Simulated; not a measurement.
# HC8F31: the cost of one run

Program: an electronic-structure code. Level of theory: DFT, PBE, plane-wave PAW, default files, scalar-relativistic, as far as a step names no other. These are calculated values, not measurements.

### Step 1. The structure to begin with

The structure is triclinic, space group P1 (No. 1). The conventional cell has a = 8.478 Å, b = 8.640 Å, c = 9.448 Å, α = 117.21°, β = 116.44°, γ = 90.00°. C (site symmetry 1) is surrounded by 3 F at 1.32 to 1.33 Å and 1 H at 1.33 Å. Around C (site symmetry 1) lie 4 F at 1.32 to 1.33 Å. Only part of the 40 independent sites is listed.

Structure file:

```cif
data_structure
_symmetry_space_group_name_H-M 'P1'
_symmetry_Int_Tables_number 1
_cell_length_a 8.4780
_cell_length_b 8.6400
_cell_length_c 9.4483
_cell_angle_alpha 117.208
_cell_angle_beta 116.441
_cell_angle_gamma 90.000
_cell_volume 532.81
loop_
_atom_site_label
_atom_site_type_symbol
_atom_site_symmetry_multiplicity
_atom_site_Wyckoff_symbol
_atom_site_fract_x
_atom_site_fract_y
_atom_site_fract_z
_atom_site_occupancy
C1 C 1 a 0.50000 0.16150 0.25000 1
C2 C 1 a 0.50000 0.66150 0.25000 1
C3 C 1 a 0.00000 0.66150 0.75000 1
C4 C 1 a 0.00000 0.16150 0.75000 1
C5 C 1 a 0.50000 0.83850 0.75000 1
C6 C 1 a 0.50000 0.33850 0.75000 1
C7 C 1 a 0.00000 0.33850 0.25000 1
C8 C 1 a 0.00000 0.83850 0.25000 1
H1 H 1 a 0.53900 0.02100 0.14500 1
F1 F 1 a 0.53900 0.52100 0.14500 1
F2 F 1 a 0.03900 0.52100 0.64500 1
F3 F 1 a 0.03900 0.02100 0.64500 1
F4 F 1 a 0.46100 0.12600 0.35500 1
F5 F 1 a 0.46100 0.62600 0.35500 1
F6 F 1 a 0.96100 0.62600 0.85500 1
F7 F 1 a 0.96100 0.12600 0.85500 1
F8 F 1 a 0.46100 0.97900 0.85500 1
F9 F 1 a 0.46100 0.47900 0.85500 1
F10 F 1 a 0.96100 0.47900 0.35500 1
F11 F 1 a 0.96100 0.97900 0.35500 1
F12 F 1 a 0.53900 0.87400 0.64500 1
F13 F 1 a 0.53900 0.37400 0.64500 1
F14 F 1 a 0.03900 0.37400 0.14500 1
F15 F 1 a 0.03900 0.87400 0.14500 1
F16 F 1 a 0.64200 0.30300 0.35600 1
F17 F 1 a 0.64200 0.80300 0.35600 1
F18 F 1 a 0.14200 0.80300 0.85600 1
F19 F 1 a 0.14200 0.30300 0.85600 1
F20 F 1 a 0.35800 0.19700 0.14400 1
F21 F 1 a 0.35800 0.69700 0.14400 1
F22 F 1 a 0.85800 0.69700 0.64400 1
F23 F 1 a 0.85800 0.19700 0.64400 1
F24 F 1 a 0.35800 0.69700 0.64400 1
F25 F 1 a 0.35800 0.19700 0.64400 1
F26 F 1 a 0.85800 0.19700 0.14400 1
F27 F 1 a 0.85800 0.69700 0.14400 1
F28 F 1 a 0.64200 0.80300 0.85600 1
F29 F 1 a 0.64200 0.30300 0.85600 1
F30 F 1 a 0.14200 0.30300 0.35600 1
F31 F 1 a 0.14200 0.80300 0.35600 1
```

Atom 9 of the input is the impurity.

### Step 2. Single point at the given positions

The input, input.yaml:

```yaml
crystal:
  lattice:
    - [-4.1422935033, 4.32, 7.3108928957]
    - [-4.1422935033, -4.32, 7.3108928957]
    - [12.5772935033, 0.0, -7.3108928957]
  atoms:
    - { symbol: C, position: [0.5885, 0.6615, 0.5] }
    - { symbol: C, position: [0.0885, 0.1615, 0.5] }
    - { symbol: C, position: [0.0885, 0.6615, 0.0] }
    - { symbol: C, position: [0.5885, 0.1615, 0.0] }
    - { symbol: C, position: [0.4115, 0.3385, 0.5] }
    - { symbol: C, position: [0.9115, 0.8385, 0.5] }
    - { symbol: C, position: [0.9115, 0.3385, 0.0] }
    - { symbol: C, position: [0.4115, 0.8385, 0.0] }
    - { symbol: H, position: [0.585, 0.482, 0.461] }
    - { symbol: F, position: [0.085, 0.982, 0.461] }
    - { symbol: F, position: [0.085, 0.482, 0.961] }
    - { symbol: F, position: [0.585, 0.982, 0.961] }
    - { symbol: F, position: [0.768, 0.665, 0.539] }
    - { symbol: F, position: [0.268, 0.165, 0.539] }
    - { symbol: F, position: [0.268, 0.665, 0.039] }
    - { symbol: F, position: [0.768, 0.165, 0.039] }
    - { symbol: F, position: [0.415, 0.518, 0.539] }
    - { symbol: F, position: [0.915, 0.018, 0.539] }
    - { symbol: F, position: [0.915, 0.518, 0.039] }
    - { symbol: F, position: [0.415, 0.018, 0.039] }
    - { symbol: F, position: [0.232, 0.335, 0.461] }
    - { symbol: F, position: [0.732, 0.835, 0.461] }
    - { symbol: F, position: [0.732, 0.335, 0.961] }
    - { symbol: F, position: [0.232, 0.835, 0.961] }
    - { symbol: F, position: [0.411, 0.661, 0.358] }
    - { symbol: F, position: [0.911, 0.161, 0.358] }
    - { symbol: F, position: [0.911, 0.661, 0.858] }
    - { symbol: F, position: [0.411, 0.161, 0.858] }
    - { symbol: F, position: [0.589, 0.839, 0.642] }
    - { symbol: F, position: [0.089, 0.339, 0.642] }
    - { symbol: F, position: [0.089, 0.839, 0.142] }
    - { symbol: F, position: [0.589, 0.339, 0.142] }
    - { symbol: F, position: [0.589, 0.339, 0.642] }
    - { symbol: F, position: [0.089, 0.839, 0.642] }
    - { symbol: F, position: [0.089, 0.339, 0.142] }
    - { symbol: F, position: [0.589, 0.839, 0.142] }
    - { symbol: F, position: [0.411, 0.161, 0.358] }
    - { symbol: F, position: [0.911, 0.661, 0.358] }
    - { symbol: F, position: [0.911, 0.161, 0.858] }
    - { symbol: F, position: [0.411, 0.661, 0.858] }
kpoints:
  mp_grid: { grid: [3, 3, 3] }
scf:
  occupations: { method: fermi_dirac, width: 0.01 }
hamiltonian:
  xc: pbe
  pseudopotentials: { kind: paw }
output:
  forces: true
  stress: true
  populations: true
  efg:
    quadrupole_moments_barn: { H: 0.00285783 }
    contact_densities: true
```

On the command line:

```bash
$ dft run input.yaml --threads 1 --pin off --max-ram 3072MiB --backend cpu --events-out ev --progress --plain --runs-dir out
```

What time and memory should one allow on 1 thread of AMD EPYC 9R45 (Zen 5), shared host?

About 83 s, with a peak of 1.5 GiB.
